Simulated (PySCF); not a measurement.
# Si₃H₈O: NMR shifts at several levels of theory

How much do the NMR shifts of Si₃H₈O (`[SiH3]O[SiH2][SiH3]`) depend on the level of theory, and what does each level cost?

Computed with PySCF 2.14.0, with density-fitted response routines of our own, on a single molecule in the gas phase. Atoms count from 0, in the outputs and in this text.

### Step 1. The starting structure

12 atoms, charge 0, multiplicity 1; geometry from: PBE0-D3(BJ)/def2-SVP.

Bonds of the start (Å): Si0–O1 1.66, O1–Si2 1.66, Si2–Si3 2.34, Si0–H4 1.49, Si0–H5 1.50, Si0–H6 1.49, Si2–H7 1.50, Si2–H8 1.50, Si3–H9 1.50, Si3–H10 1.50, Si3–H11 1.50.

### Step 2. Shielding tensors: HF/pcSseg-2

The job: settings as JSON, then the geometry in Å.

```
{"job": {"kind": "nmr", "xc": "HF", "basis": "pcSseg-2", "pop": false}, "charge": 0, "multiplicity": 1}
Si     2.470643     0.404932     0.105056
O      0.827537     0.191854     0.103269
Si    -0.451027    -0.871048     0.105487
Si    -2.407332     0.375309    -0.214068
H      2.950578     0.651380    -1.286829
H      3.155637    -0.807267     0.651053
H      2.801451     1.583733     0.955116
H     -0.288620    -1.885104    -0.985138
H     -0.502893    -1.609510     1.406958
H     -3.594871    -0.535838    -0.229055
H     -2.346688     1.108638    -1.515831
H     -2.574866     1.364671     0.894613
```

Level: GIAO HF/pcSseg-2 NMR shielding, non-relativistic, gas phase.

Run with:

```sh
> OMP_NUM_THREADS=1 python probes_run.py task.json out
```

This one command runs all jobs of the session in turn.

Standard output:

```text
final grid: 89968 points
cycle   1  E = -946.3752824044  dE = -2.834e-01  |g| = 6.032e-01  |ddm| = 2.407e+00
cycle   2  E = -946.4467654419  dE = -7.148e-02  |g| = 3.827e-01  |ddm| = 5.173e-01
cycle   3  E = -946.4731367744  dE = -2.637e-02  |g| = 6.775e-02  |ddm| = 1.923e-01
cycle   4  E = -946.4750100654  dE = -1.873e-03  |g| = 1.226e-02  |ddm| = 9.624e-02
cycle   5  E = -946.4750754440  dE = -6.538e-05  |g| = 2.792e-03  |ddm| = 1.664e-02
cycle   6  E = -946.4750811365  dE = -5.693e-06  |g| = 7.186e-04  |ddm| = 5.873e-03
cycle   7  E = -946.4750815463  dE = -4.098e-07  |g| = 1.425e-04  |ddm| = 1.906e-03
cycle   8  E = -946.4750815605  dE = -1.418e-08  |g| = 3.624e-05  |ddm| = 3.629e-04
cycle   9  E = -946.4750815613  dE = -8.299e-10  |g| = 9.752e-06  |ddm| = 8.084e-05
converged SCF energy = -946.4750815613

GIAO shielding tensors (ppm)
atom      isotropic    diamagn.    paramagn.     s11        s22        s33       span
  0 Si     429.229     873.204    -443.975    396.179    403.763    487.744     91.565
  1 O      342.177     401.046     -58.869    304.110    347.403    375.019     70.909
  2 Si     415.271     874.318    -459.046    353.802    406.073    485.940    132.138
  3 Si     477.710     876.034    -398.323    475.351    476.069    481.711      6.360
  4 H       27.146      28.697      -1.551     24.048     25.460     31.930      7.882
  5 H       27.145      28.401      -1.256     24.101     25.603     31.731      7.630
  6 H       27.160      28.702      -1.542     24.051     25.430     31.999      7.949
  7 H       26.810      29.479      -2.669     23.496     25.865     31.070      7.574
  8 H       26.808      29.399      -2.591     23.502     25.809     31.113      7.611
  9 H       28.496      28.560      -0.064     25.883     25.953     33.652      7.769
 10 H       28.247      29.484      -1.237     25.435     26.441     32.867      7.432
 11 H       28.235      29.410      -1.174     25.433     26.402     32.871      7.437
```

Run time: 32 s. Hardware: 1 thread of Arm Neoverse V1, shared host; peak memory 1 GiB.

The references, computed at this level on geometries of the same kind, shield at (ppm): 1H TMS 31.68, 29Si TMS 383.0, 17O H2O 326.3. Their shielding less the atom's gives the shift. The references are single molecules in the gas phase, so shifts against H2O, NH3, PH3, H3PO4 or CFCl3 are not on the usual liquid scales and can be off by tens of ppm. Atoms listed in one row are averaged.

```tsv
atoms	environment	σ (ppm)	δ (ppm)
H7, H8	hydrogen on a silicon bonded to O, Si	26.81	4.87
H4, H5, H6	hydrogen on a silicon bonded to O	27.15	4.53
H9, H10, H11	hydrogen on a silicon bonded to Si	28.33	3.36
Si2	silicon bonded to O, Si, 2 H	415.3	-32.3
Si0	silicon bonded to O, 3 H	429.2	-46.3
Si3	silicon bonded to Si, 3 H	477.7	-94.8
O1	oxygen bonded to 2 Si	342.2	-15.8
```

### Step 3. NMR shieldings: LDA/pcSseg-2

Same as in step 2 but for these lines:

```diff
@@ -1,2 +1,2 @@
-{"job": {"kind": "nmr", "xc": "HF", "basis": "pcSseg-2", "pop": false}, "charge": 0, "multiplicity": 1}
+{"job": {"kind": "nmr", "xc": "LDA", "basis": "pcSseg-2", "pop": false}, "charge": 0, "multiplicity": 1}
 Si     2.470643     0.404932     0.105056
```

Method: GIAO LDA/pcSseg-2 NMR shielding, non-relativistic, gas phase.

Standard output:

```text
coarse grid: 10920 points
cycle   1  E = -944.4524733199  dE = -6.930e-03  |g| = 9.041e-01  |ddm| = 2.494e+00
cycle   2  E = -943.4696468354  dE =  9.828e-01  |g| = 2.320e+00  |ddm| = 2.450e+00
cycle   3  E = -944.5822207005  dE = -1.113e+00  |g| = 1.860e-01  |ddm| = 2.237e+00
cycle   4  E = -944.5895693495  dE = -7.349e-03  |g| = 6.437e-02  |ddm| = 2.276e-01
cycle   5  E = -944.5905980437  dE = -1.029e-03  |g| = 1.864e-02  |ddm| = 8.822e-02
cycle   6  E = -944.5906917749  dE = -9.373e-05  |g| = 3.626e-03  |ddm| = 2.280e-02
cycle   7  E = -944.5906947730  dE = -2.998e-06  |g| = 1.267e-03  |ddm| = 4.112e-03
final grid: 89968 points
cycle   8  E = -944.5865497229  dE = -1.855e-05  |g| = 2.239e-03  |ddm| = 2.044e-02
cycle   9  E = -944.5865494621  dE =  2.608e-07  |g| = 2.082e-03  |ddm| = 3.473e-03
cycle  10  E = -944.5865504323  dE = -9.701e-07  |g| = 4.878e-04  |ddm| = 2.269e-03
cycle  11  E = -944.5865504792  dE = -4.693e-08  |g| = 2.344e-04  |ddm| = 4.865e-04
cycle  12  E = -944.5865504898  dE = -1.053e-08  |g| = 3.070e-05  |ddm| = 1.521e-04
cycle  13  E = -944.5865504899  dE = -1.587e-10  |g| = 1.042e-05  |ddm| = 2.989e-05
converged SCF energy = -944.5865504899

GIAO shielding tensors (ppm)
atom      isotropic    diamagn.    paramagn.     s11        s22        s33       span
  0 Si     337.429     878.317    -540.888    281.601    289.418    441.268    159.667
  1 O      326.484     396.263     -69.778    256.769    350.005    372.679    115.911
  2 Si     323.117     878.978    -555.862    231.332    298.830    439.188    207.856
  3 Si     428.173     881.134    -452.960    419.791    427.985    436.744     16.953
  4 H       25.237      27.759      -2.522     22.166     23.512     30.033      7.867
  5 H       25.257      27.489      -2.232     22.391     23.488     29.892      7.501
  6 H       25.270      27.789      -2.519     22.206     23.549     30.056      7.850
  7 H       24.688      28.334      -3.646     21.256     23.994     28.814      7.558
  8 H       24.692      28.263      -3.571     21.278     23.953     28.845      7.567
  9 H       27.242      27.657      -0.416     24.652     24.676     32.397      7.744
 10 H       26.999      28.354      -1.355     24.260     25.171     31.567      7.307
 11 H       26.984      28.291      -1.308     24.259     25.130     31.562      7.304
```

It took 36 s on 1 thread of Arm Neoverse V1, shared host; peak memory 0.84 GiB.

Key values: δ Si2 -20.1, Si0 -34.4, Si3 -125.1, O1 7.9, H7 6.08, H4 5.52 ppm (means over like atoms).

### Step 4. Shielding tensors: PBE/pcSseg-2

Same as in step 3 but for these lines:

```diff
@@ -1,2 +1,2 @@
-{"job": {"kind": "nmr", "xc": "LDA", "basis": "pcSseg-2", "pop": false}, "charge": 0, "multiplicity": 1}
+{"job": {"kind": "nmr", "xc": "PBE", "basis": "pcSseg-2", "pop": false}, "charge": 0, "multiplicity": 1}
 Si     2.470643     0.404932     0.105056
```

Method: GIAO PBE/pcSseg-2 NMR shielding, non-relativistic, gas phase.

Standard output:

```text
coarse grid: 10920 points
cycle   1  E = -947.9600109246  dE = -8.598e-03  |g| = 8.969e-01  |ddm| = 2.529e+00
cycle   2  E = -947.0495036749  dE =  9.105e-01  |g| = 2.245e+00  |ddm| = 2.396e+00
cycle   3  E = -948.0893584642  dE = -1.040e+00  |g| = 1.810e-01  |ddm| = 2.185e+00
cycle   4  E = -948.0967049538  dE = -7.346e-03  |g| = 6.673e-02  |ddm| = 2.364e-01
cycle   5  E = -948.0979010176  dE = -1.196e-03  |g| = 1.560e-02  |ddm| = 8.832e-02
cycle   6  E = -948.0979713671  dE = -7.035e-05  |g| = 3.693e-03  |ddm| = 1.979e-02
cycle   7  E = -948.0979746611  dE = -3.294e-06  |g| = 9.949e-04  |ddm| = 3.905e-03
final grid: 89968 points
cycle   8  E = -948.1094577953  dE = -3.913e-05  |g| = 8.689e-03  |ddm| = 2.440e-02
cycle   9  E = -948.1094073911  dE =  5.040e-05  |g| = 1.880e-02  |ddm| = 1.333e-02
cycle  10  E = -948.1094690581  dE = -6.167e-05  |g| = 1.470e-03  |ddm| = 1.011e-02
cycle  11  E = -948.1094694486  dE = -3.905e-07  |g| = 3.081e-04  |ddm| = 1.322e-03
cycle  12  E = -948.1094694779  dE = -2.930e-08  |g| = 5.037e-05  |ddm| = 3.802e-04
cycle  13  E = -948.1094694785  dE = -6.346e-10  |g| = 1.013e-05  |ddm| = 5.429e-05
converged SCF energy = -948.1094694785

GIAO shielding tensors (ppm)
atom      isotropic    diamagn.    paramagn.     s11        s22        s33       span
  0 Si     362.625     877.689    -515.064    313.103    321.003    453.769    140.667
  1 O      322.746     397.170     -74.424    261.310    341.786    365.143    103.833
  2 Si     348.395     878.591    -530.197    265.158    328.226    451.800    186.642
  3 Si     439.821     880.532    -440.712    434.446    438.826    446.190     11.744
  4 H       25.893      28.377      -2.484     22.825     24.199     30.653      7.828
  5 H       25.905      28.087      -2.183     23.022     24.186     30.507      7.486
  6 H       25.933      28.392      -2.459     22.871     24.241     30.688      7.817
  7 H       25.369      29.029      -3.660     21.973     24.636     29.500      7.527
  8 H       25.375      28.945      -3.570     21.997     24.596     29.532      7.536
  9 H       27.765      28.224      -0.460     25.253     25.281     32.760      7.506
 10 H       27.540      29.060      -1.520     24.889     25.761     31.972      7.083
 11 H       27.526      28.990      -1.464     24.888     25.721     31.969      7.081
```

It took 42 s on 1 thread of Arm Neoverse V1, shared host; peak memory 0.84 GiB.

In short: δ Si2 -25.0, Si0 -39.2, Si3 -116.4, O1 5.1, H7 5.81, H4 5.27 ppm (means over like atoms).

### Step 5. Shielding tensors: BLYP/pcSseg-2

Same as in step 4 but for these lines:

```diff
@@ -1,2 +1,2 @@
-{"job": {"kind": "nmr", "xc": "PBE", "basis": "pcSseg-2", "pop": false}, "charge": 0, "multiplicity": 1}
+{"job": {"kind": "nmr", "xc": "BLYP", "basis": "pcSseg-2", "pop": false}, "charge": 0, "multiplicity": 1}
 Si     2.470643     0.404932     0.105056
```

Method: GIAO BLYP/pcSseg-2 NMR shielding, non-relativistic, gas phase.

Standard output:

```text
coarse grid: 10920 points
cycle   1  E = -948.4611996827  dE = -3.883e-03  |g| = 9.716e-01  |ddm| = 2.524e+00
cycle   2  E = -947.3783105781  dE =  1.083e+00  |g| = 2.432e+00  |ddm| = 2.694e+00
cycle   3  E = -948.6089486397  dE = -1.231e+00  |g| = 2.101e-01  |ddm| = 2.495e+00
cycle   4  E = -948.6190381107  dE = -1.009e-02  |g| = 8.005e-02  |ddm| = 2.825e-01
cycle   5  E = -948.6207681536  dE = -1.730e-03  |g| = 1.766e-02  |ddm| = 1.047e-01
cycle   6  E = -948.6208560581  dE = -8.790e-05  |g| = 4.407e-03  |ddm| = 2.243e-02
cycle   7  E = -948.6208607153  dE = -4.657e-06  |g| = 1.158e-03  |ddm| = 4.728e-03
final grid: 89968 points
cycle   8  E = -948.6308222092  dE = -2.339e-05  |g| = 3.931e-03  |ddm| = 2.004e-02
cycle   9  E = -948.6308174220  dE =  4.787e-06  |g| = 6.365e-03  |ddm| = 6.088e-03
cycle  10  E = -948.6308241677  dE = -6.746e-06  |g| = 1.660e-03  |ddm| = 3.975e-03
cycle  11  E = -948.6308246596  dE = -4.919e-07  |g| = 2.338e-04  |ddm| = 1.181e-03
cycle  12  E = -948.6308246763  dE = -1.669e-08  |g| = 4.939e-05  |ddm| = 2.968e-04
cycle  13  E = -948.6308246769  dE = -5.882e-10  |g| = 1.201e-05  |ddm| = 5.581e-05
converged SCF energy = -948.6308246769

GIAO shielding tensors (ppm)
atom      isotropic    diamagn.    paramagn.     s11        s22        s33       span
  0 Si     357.256     877.047    -519.792    309.932    317.921    443.913    133.982
  1 O      316.695     397.837     -81.142    260.310    333.411    356.363     96.053
  2 Si     339.952     877.956    -538.004    259.049    323.397    437.409    178.361
  3 Si     424.443     879.847    -455.404    418.740    421.902    432.688     13.948
  4 H       26.214      28.545      -2.331     23.175     24.547     30.919      7.744
  5 H       26.224      28.281      -2.058     23.368     24.538     30.766      7.399
  6 H       26.255      28.568      -2.312     23.217     24.588     30.961      7.744
  7 H       25.735      29.208      -3.474     22.393     24.988     29.823      7.429
  8 H       25.741      29.127      -3.386     22.417     24.949     29.856      7.439
  9 H       28.021      28.431      -0.410     25.592     25.638     32.832      7.240
 10 H       27.812      29.251      -1.439     25.258     26.102     32.078      6.820
 11 H       27.798      29.183      -1.386     25.256     26.062     32.075      6.819
```

It took 48 s on 1 thread of Arm Neoverse V1, shared host; peak memory 0.84 GiB.

In short: δ Si2 -30.3, Si0 -47.6, Si3 -114.8, O1 8.5, H7 5.64, H4 5.15 ppm (means over like atoms).

### Step 6. NMR shieldings: BP86/pcSseg-2

Same as in step 5 but for these lines:

```diff
@@ -1,2 +1,2 @@
-{"job": {"kind": "nmr", "xc": "BLYP", "basis": "pcSseg-2", "pop": false}, "charge": 0, "multiplicity": 1}
+{"job": {"kind": "nmr", "xc": "BP86", "basis": "pcSseg-2", "pop": false}, "charge": 0, "multiplicity": 1}
 Si     2.470643     0.404932     0.105056
```

With the program's defaults for keys left out, this is: GIAO BP86/pcSseg-2 NMR shielding, non-relativistic, gas phase.

Standard output:

```text
coarse grid: 10920 points
cycle   1  E = -948.5924960270  dE = -1.016e-02  |g| = 9.045e-01  |ddm| = 2.514e+00
cycle   2  E = -947.6948321178  dE =  8.977e-01  |g| = 2.237e+00  |ddm| = 2.187e+00
cycle   3  E = -948.7238177612  dE = -1.029e+00  |g| = 1.797e-01  |ddm| = 1.976e+00
cycle   4  E = -948.7311351616  dE = -7.317e-03  |g| = 6.681e-02  |ddm| = 2.346e-01
cycle   5  E = -948.7323418727  dE = -1.207e-03  |g| = 1.511e-02  |ddm| = 8.634e-02
cycle   6  E = -948.7324056317  dE = -6.376e-05  |g| = 3.880e-03  |ddm| = 1.888e-02
cycle   7  E = -948.7324091530  dE = -3.521e-06  |g| = 1.055e-03  |ddm| = 4.063e-03
final grid: 89968 points
cycle   8  E = -948.7459604610  dE = -3.242e-05  |g| = 5.007e-03  |ddm| = 2.064e-02
cycle   9  E = -948.7459474800  dE =  1.298e-05  |g| = 9.652e-03  |ddm| = 7.359e-03
cycle  10  E = -948.7459636709  dE = -1.619e-05  |g| = 1.385e-03  |ddm| = 5.526e-03
cycle  11  E = -948.7459639842  dE = -3.133e-07  |g| = 2.580e-04  |ddm| = 8.605e-04
cycle  12  E = -948.7459640007  dE = -1.650e-08  |g| = 3.771e-05  |ddm| = 2.732e-04
cycle  13  E = -948.7459640011  dE = -3.247e-10  |g| = 1.120e-05  |ddm| = 4.618e-05
converged SCF energy = -948.7459640011

GIAO shielding tensors (ppm)
atom      isotropic    diamagn.    paramagn.     s11        s22        s33       span
  0 Si     361.849     877.701    -515.852    313.395    321.344    450.810    137.415
  1 O      322.340     397.249     -74.909    261.737    340.843    364.440    102.703
  2 Si     347.139     878.604    -531.465    264.566    328.079    448.771    184.206
  3 Si     436.862     880.532    -443.670    432.116    435.599    442.871     10.756
  4 H       25.972      28.411      -2.439     22.905     24.288     30.722      7.817
  5 H       25.980      28.124      -2.143     23.082     24.278     30.581      7.499
  6 H       26.015      28.428      -2.413     22.957     24.329     30.760      7.802
  7 H       25.448      29.080      -3.633     22.048     24.712     29.583      7.535
  8 H       25.454      28.996      -3.543     22.071     24.674     29.617      7.545
  9 H       27.818      28.237      -0.419     25.321     25.346     32.788      7.467
 10 H       27.596      29.083      -1.487     24.955     25.835     31.998      7.043
 11 H       27.582      29.012      -1.430     24.955     25.796     31.995      7.039
```

Run time: 41 s. Hardware: 1 thread of Arm Neoverse V1, shared host; peak memory 0.84 GiB.

In short: δ Si2 -25.1, Si0 -39.8, Si3 -114.8, O1 3.7, H7 5.78, H4 5.24 ppm (means over like atoms).

### Step 7. Nuclear shieldings: OPBE/pcSseg-2

Same as in step 6 but for these lines:

```diff
@@ -1,2 +1,2 @@
-{"job": {"kind": "nmr", "xc": "BP86", "basis": "pcSseg-2", "pop": false}, "charge": 0, "multiplicity": 1}
+{"job": {"kind": "nmr", "xc": "OPBE", "basis": "pcSseg-2", "pop": false}, "charge": 0, "multiplicity": 1}
 Si     2.470643     0.404932     0.105056
```

Level: GIAO OPBE/pcSseg-2 NMR shielding, non-relativistic, gas phase.

Standard output:

```text
coarse grid: 10920 points
cycle   1  E = -948.3419974941  dE = -4.280e-02  |g| = 8.123e-01  |ddm| = 2.589e+00
cycle   2  E = -947.6592880914  dE =  6.827e-01  |g| = 1.957e+00  |ddm| = 2.120e+00
cycle   3  E = -948.4575914818  dE = -7.983e-01  |g| = 1.274e-01  |ddm| = 1.871e+00
cycle   4  E = -948.4614339737  dE = -3.842e-03  |g| = 5.368e-02  |ddm| = 1.846e-01
cycle   5  E = -948.4622870851  dE = -8.531e-04  |g| = 1.099e-02  |ddm| = 6.952e-02
cycle   6  E = -948.4623218663  dE = -3.478e-05  |g| = 2.864e-03  |ddm| = 1.451e-02
cycle   7  E = -948.4623239757  dE = -2.109e-06  |g| = 7.974e-04  |ddm| = 3.272e-03
final grid: 89968 points
cycle   8  E = -948.4757658613  dE = -1.926e-04  |g| = 1.909e-02  |ddm| = 4.176e-02
cycle   9  E = -948.4756061011  dE =  1.598e-04  |g| = 3.371e-02  |ddm| = 2.543e-02
cycle  10  E = -948.4758069823  dE = -2.009e-04  |g| = 5.273e-03  |ddm| = 2.039e-02
cycle  11  E = -948.4758117477  dE = -4.765e-06  |g| = 3.475e-04  |ddm| = 2.993e-03
cycle  12  E = -948.4758117732  dE = -2.553e-08  |g| = 1.380e-04  |ddm| = 5.069e-04
cycle  13  E = -948.4758117789  dE = -5.679e-09  |g| = 1.779e-05  |ddm| = 1.603e-04
cycle  14  E = -948.4758117790  dE = -9.459e-11  |g| = 5.390e-06  |ddm| = 2.289e-05
converged SCF energy = -948.4758117790

GIAO shielding tensors (ppm)
atom      isotropic    diamagn.    paramagn.     s11        s22        s33       span
  0 Si     389.300     878.186    -488.886    343.088    350.822    473.990    130.903
  1 O      328.621     397.195     -68.574    272.318    345.602    367.943     95.625
  2 Si     377.839     879.274    -501.434    300.925    357.609    474.984    174.059
  3 Si     464.291     881.148    -416.857    460.984    463.533    468.358      7.374
  4 H       26.014      28.632      -2.618     22.934     24.323     30.785      7.851
  5 H       26.025      28.290      -2.265     23.102     24.327     30.646      7.543
  6 H       26.056      28.614      -2.558     22.981     24.365     30.824      7.843
  7 H       25.488      29.329      -3.841     22.085     24.733     29.645      7.560
  8 H       25.493      29.223      -3.730     22.110     24.691     29.677      7.567
  9 H       27.823      28.392      -0.569     25.295     25.308     32.865      7.571
 10 H       27.586      29.393      -1.807     24.906     25.782     32.069      7.164
 11 H       27.573      29.313      -1.740     24.907     25.742     32.069      7.162
```

It took 47 s on 1 thread of Arm Neoverse V1, shared host; peak memory 0.84 GiB.

In short: δ Si2 -22.3, Si0 -33.7, Si3 -108.7, O1 0.6, H7 5.71, H4 5.17 ppm (means over like atoms).

### Step 8. Nuclear shieldings: KT2/pcSseg-2

Same as in step 7 but for these lines:

```diff
@@ -1,2 +1,2 @@
-{"job": {"kind": "nmr", "xc": "OPBE", "basis": "pcSseg-2", "pop": false}, "charge": 0, "multiplicity": 1}
+{"job": {"kind": "nmr", "xc": "KT2", "basis": "pcSseg-2", "pop": false}, "charge": 0, "multiplicity": 1}
 Si     2.470643     0.404932     0.105056
```

Method: GIAO KT2/pcSseg-2 NMR shielding, non-relativistic, gas phase.

Standard output:

```text
coarse grid: 10920 points
cycle   1  E = -957.1500258154  dE =  1.650e-02  |g| = 9.047e-01  |ddm| = 2.434e+00
cycle   2  E = -956.1707147336  dE =  9.793e-01  |g| = 2.266e+00  |ddm| = 2.524e+00
cycle   3  E = -957.2928328785  dE = -1.122e+00  |g| = 1.446e-01  |ddm| = 2.298e+00
cycle   4  E = -957.2979818654  dE = -5.149e-03  |g| = 6.367e-02  |ddm| = 2.317e-01
cycle   5  E = -957.2992581452  dE = -1.276e-03  |g| = 1.533e-02  |ddm| = 9.014e-02
cycle   6  E = -957.2993160966  dE = -5.795e-05  |g| = 3.487e-03  |ddm| = 1.834e-02
cycle   7  E = -957.2993188437  dE = -2.747e-06  |g| = 1.275e-03  |ddm| = 4.441e-03
final grid: 89968 points
cycle   8  E = -957.3475380740  dE = -1.986e-04  |g| = 1.823e-02  |ddm| = 2.720e-02
cycle   9  E = -957.3475093973  dE =  2.868e-05  |g| = 1.825e-02  |ddm| = 1.468e-02
cycle  10  E = -957.3475421814  dE = -3.278e-05  |g| = 1.008e-02  |ddm| = 1.354e-02
cycle  11  E = -957.3475606535  dE = -1.847e-05  |g| = 8.331e-04  |ddm| = 5.706e-03
cycle  12  E = -957.3475608864  dE = -2.329e-07  |g| = 1.142e-04  |ddm| = 1.059e-03
cycle  13  E = -957.3475608900  dE = -3.538e-09  |g| = 3.753e-05  |ddm| = 1.479e-04
cycle  14  E = -957.3475608904  dE = -4.225e-10  |g| = 5.254e-06  |ddm| = 4.417e-05
converged SCF energy = -957.3475608904

GIAO shielding tensors (ppm)
atom      isotropic    diamagn.    paramagn.     s11        s22        s33       span
  0 Si     386.127     879.970    -493.844    336.806    344.721    476.853    140.047
  1 O      325.392     398.386     -72.994    261.124    345.837    369.215    108.091
  2 Si     371.924     880.998    -509.074    288.061    352.368    475.344    187.283
  3 Si     463.827     882.933    -419.106    457.890    463.493    470.098     12.208
  4 H       25.946      28.299      -2.353     22.882     24.248     30.709      7.828
  5 H       25.963      28.001      -2.039     23.081     24.232     30.575      7.495
  6 H       25.984      28.307      -2.323     22.930     24.284     30.737      7.807
  7 H       25.395      29.058      -3.663     21.973     24.674     29.538      7.565
  8 H       25.400      28.974      -3.574     21.993     24.634     29.572      7.579
  9 H       27.807      28.050      -0.243     25.265     25.287     32.869      7.604
 10 H       27.582      28.983      -1.401     24.882     25.783     32.081      7.199
 11 H       27.568      28.907      -1.339     24.882     25.744     32.077      7.195
```

It took 42 s on 1 thread of Arm Neoverse V1, shared host; peak memory 0.88 GiB.

In short: δ Si2 -20.9, Si0 -35.1, Si3 -112.8, O1 -1.0, H7 5.78, H4 5.21 ppm (means over like atoms).

[end of part 1 of 2]
